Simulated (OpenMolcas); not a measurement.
# H2Te (hydrogen telluride): a chain of runs

We compute the energy (HF/ANO-RCC-MB), then the energy (CASSCF(10,7)/ANO-RCC-VTZP), then the energy (CASPT2(10,7)/ANO-RCC-VTZP) of H2Te (hydrogen telluride). 

The results are computed with OpenMolcas 26.06.

## (1) Starting point

The species is H2Te (3 atoms), typed as a singlet with charge 0. SMILES: `[TeH2]`. The shape is that of a PBE0-D4/def2-TZVP optimisation.

Bond lengths: Te1–H2 1.656 Å, Te1–H3 1.656 Å. Angles: H2–Te1–H3 90.4°.

## (2) A single-point energy at HF/ANO-RCC-MB (DKH2) (run 1)

File step1.inp:

```
* H2Te Hartree-Fock
>>> EXPORT MOLCAS_PRINT=2

&GATEWAY
  Coord
  3
  bohr
  Te     1.09415143    -0.87683292     0.48943907
  H      0.47564407     2.19057052     0.50285612
  H     -1.59039351    -1.43638083    -1.01723957
  Basis
  ANO-RCC-MB
  Group
  NoSym

&SEWARD

&SCF
  PrOrbitals
  1 1
```

The run is started by

```sh
$ export MOLCAS_MEM=1860
$ pymolcas step1.inp > step1.log
```

Output, cut to the lines that bear on the results:

```text
--- Start Module: gateway ---
[...]
--- Stop Module: gateway /rc=_RC_ALL_IS_WELL_ ---
--- Start Module: seward ---
[...]
      Basis functions           29
--- Stop Module: seward /rc=_RC_ALL_IS_WELL_ ---
[...]
--- Start Module: scf ---
[...]
       Convergence after   7 Iterations
[...]
::    Total SCF energy                              -6790.3292689445
[...]
      Total spin, S                                     0.0000000000
[...]
      Total electronic charge=   54.000000
      Total            charge=   -0.000000
[...]
      Dipole Moment (debye):
      Origin of the operator (angstrom)=    0.5656   -0.4539    0.2530
                   X= -5.7333E-01               Y=  4.3530E-01               Z= -2.5920E-01           Total=  7.6510E-01
      Quadrupole Moment (debye*angstrom):
[...]
--- Stop Module: scf /rc=_RC_ALL_IS_WELL_ ---
[...]
```

It took 2.3 s on 1 thread of Arm Neoverse V2, shared host; peak memory 0.41 GiB.

## (3) The energy at CASSCF(10,7)/ANO-RCC-VTZP (DKH2, RICD fitting) (run 2)

File step2.input:

```
>>> EXPORT MOLCAS_PRINT=2

&GATEWAY
 COORD
 3
 bohr
 Te     1.09415143    -0.87683292     0.48943907
 H      0.47564407     2.19057052     0.50285612
 H     -1.59039351    -1.43638083    -1.01723957
 BASIS=ANO-RCC-MB
 GROUP=NoSym

&SEWARD

&RASSCF
 FILEORB=$CurrDir/step1.ScfOrb
 SPIN=1
 NACTEL=10 0 0
 INACTIVE=22
 RAS2=7
 ORBLISTING=Nothing
>>> COPY $Project.RunFile RUNFIL1
>>> COPY $Project.RasOrb INPORB

&GATEWAY
 COORD
 3
 bohr
 Te     1.09415143    -0.87683292     0.48943907
 H      0.47564407     2.19057052     0.50285612
 H     -1.59039351    -1.43638083    -1.01723957
 BASIS=ANO-RCC-VTZP
 GROUP=NoSym
 RICD

&SEWARD
>>> COPY $Project.RunFile RUNFIL2

&EXPBAS

&RASSCF
 FILEORB=$Project.ExpOrb
 SPIN=1
 NACTEL=10 0 0
 INACTIVE=22
 RAS2=7
 ORBLISTING=Nothing
 ORBAPPEAR=Compact
```

The run is started by

```sh
$ export MOLCAS_MEM=1860
$ pymolcas step2.input > step2.log
```

Output, cut to the lines that bear on the results:

```text
--- Start Module: gateway ---
[...]
--- Stop Module: gateway /rc=_RC_ALL_IS_WELL_ ---
[...]
      Basis functions           29
[...]
      Number of active orbitals                  7
[...]
      Spin quantum number                      0.0
[...]
      Active orbitals                            7
[...]
      Number of CSFs                           196
[...]
      Number of root(s) required                 1
[...]
      Convergence after 10 iterations
[...]
      printout of CI-coefficients larger than  0.05 for root  1
      energy=   -6790.369526
      conf/sym  1111111     Coeff  Weight
             1  2222200  -0.97856 0.95759
             6  2220220   0.06841 0.00468
            17  2220202   0.06563 0.00431
            26  22ud2ud   0.13462 0.01812
            81  2202220   0.09256 0.00857
            85  2202202   0.06602 0.00436
      Natural orbitals and occupation numbers for root  1
      sym 1:   1.999916   1.997878   1.955034   1.962457   1.998998   0.047673   0.038044
      ************************************************************************************************************************
      *                                                    Final results                                                     *
[...]
::    RASSCF root number  1 Total energy:  -6790.36952644
[...]
      Basis functions           96
[...]
--- Start Module: expbas ---
[...]
--- Stop Module: expbas /rc=_RC_ALL_IS_WELL_ ---
--- Start Module: rasscf ---
[...]
      Convergence after 11 iterations
[...]
      Natural orbitals and occupation numbers for root  1
      sym 1:   1.999909   1.997548   1.963567   1.969094   1.999130   0.039525   0.031228
      ************************************************************************************************************************
      *                                                    Final results                                                     *
[...]
::    RASSCF root number  1 Total energy:  -6790.42769848
[...]
      Total electronic charge=   54.000000
      Total            charge=   -0.000000
[...]
      Dipole Moment (debye):
      Origin of the operator (angstrom)=    0.5656   -0.4539    0.2530
                   X= -2.0989E-01               Y=  1.5921E-01               Z= -9.4903E-02           Total=  2.8001E-01
      Quadrupole Moment (debye*angstrom):
[...]
--- Stop Module: rasscf /rc=_RC_ALL_IS_WELL_ ---
[...]
```

Wall time 20 s (1 thread of Arm Neoverse V2, shared host); peak memory 0.41 GiB.

## (4) The energy at CASPT2(10,7)/ANO-RCC-VTZP (DKH2, RICD fitting, ipea shift 0.25 Eh, pt2 variant SS) (run 3)

File step3.input:

```
&GATEWAY
Coord
3
bohr
Te     1.09415143    -0.87683292     0.48943907
H      0.47564407     2.19057052     0.50285612
H     -1.59039351    -1.43638083    -1.01723957
Basis = ANO-RCC-VTZP
Group = NoSym
RICD
&SEWARD
&RASSCF
FileOrb = $CurrDir/step2.RasOrb
Spin = 1
Nactel = 10 0 0
Inactive = 22
Ras2 = 7
OrbListing = Nothing
OrbAppear = Compact
&CASPT2
Imaginary = 0.2
```

The run is started by

```sh
$ export MOLCAS_MEM=1860
$ pymolcas step3.input > step3.log
```

Output, cut to the lines that bear on the results:

```text
--- Start Module: gateway ---
[...]
--- Stop Module: gateway /rc=_RC_ALL_IS_WELL_ ---
[...]
      Basis functions           96
[...]
--- Start Module: rasscf ---
[...]
      Number of active orbitals                  7
[...]
      Spin quantum number                      0.0
[...]
      Active orbitals                            7
[...]
      Number of CSFs                           196
[...]
      Number of root(s) required                 1
[...]
      Convergence after  4 iterations
[...]
      printout of CI-coefficients larger than  0.05 for root  1
      energy=   -6790.427698
      conf/sym  1111111     Coeff  Weight
             1  2222200  -0.98231 0.96493
             6  2220220   0.06255 0.00391
            17  2220202   0.05996 0.00360
            26  22ud2ud   0.12082 0.01460
            81  2202220   0.08349 0.00697
            85  2202202   0.05984 0.00358
      Natural orbitals and occupation numbers for root  1
      sym 1:   1.999909   1.997548   1.963566   1.969093   1.999130   0.039525   0.031229
      ************************************************************************************************************************
      *                                                    Final results                                                     *
[...]
::    RASSCF root number  1 Total energy:  -6790.42769848
[...]
      Total electronic charge=   54.000000
      Total            charge=   -0.000000
[...]
      Dipole Moment (debye):
      Origin of the operator (angstrom)=    0.5656   -0.4539    0.2530
                   X= -2.0990E-01               Y=  1.5922E-01               Z= -9.4911E-02           Total=  2.8003E-01
      Quadrupole Moment (debye*angstrom):
[...]
--- Stop Module: rasscf /rc=_RC_ALL_IS_WELL_ ---
[...]
--- Start Module: caspt2 ---
[...]
      E2 (Variational):          -0.5688308398
      Total energy:           -6790.9965293200
[...]
      Reference weight:           0.89744
[...]
::    CASPT2 Root  1     Total energy:  -6790.99652932
[...]
--- Stop Module: caspt2 /rc=_RC_ALL_IS_WELL_ ---
[...]
```

It took 16 s on 1 thread of Arm Neoverse V2, shared host; peak memory 0.37 GiB.

## (5) What came out

| quantity | value |
| --- | --- |
| run 1, HF/ANO-RCC-MB: total energy | -6790.32927 Eh |
| run 1, HF/ANO-RCC-MB: dipole moment | 0.77 D |
| run 1, HF/ANO-RCC-MB: HOMO energy | -9.62 eV |
| run 1, HF/ANO-RCC-MB: LUMO energy | 4.64 eV |
| run 1, HF/ANO-RCC-MB: HOMO–LUMO gap | 14.26 eV |
| run 2, CASSCF(10,7)/ANO-RCC-VTZP: total energy | -6790.42770 Eh |
| run 2, CASSCF(10,7)/ANO-RCC-VTZP: dipole moment (CASSCF density) | 0.28 D |
| run 3, CASPT2(10,7)/ANO-RCC-VTZP: total energy | -6790.99653 Eh |
| run 3, CASPT2(10,7)/ANO-RCC-VTZP: dipole moment (CASSCF density) | 0.28 D |
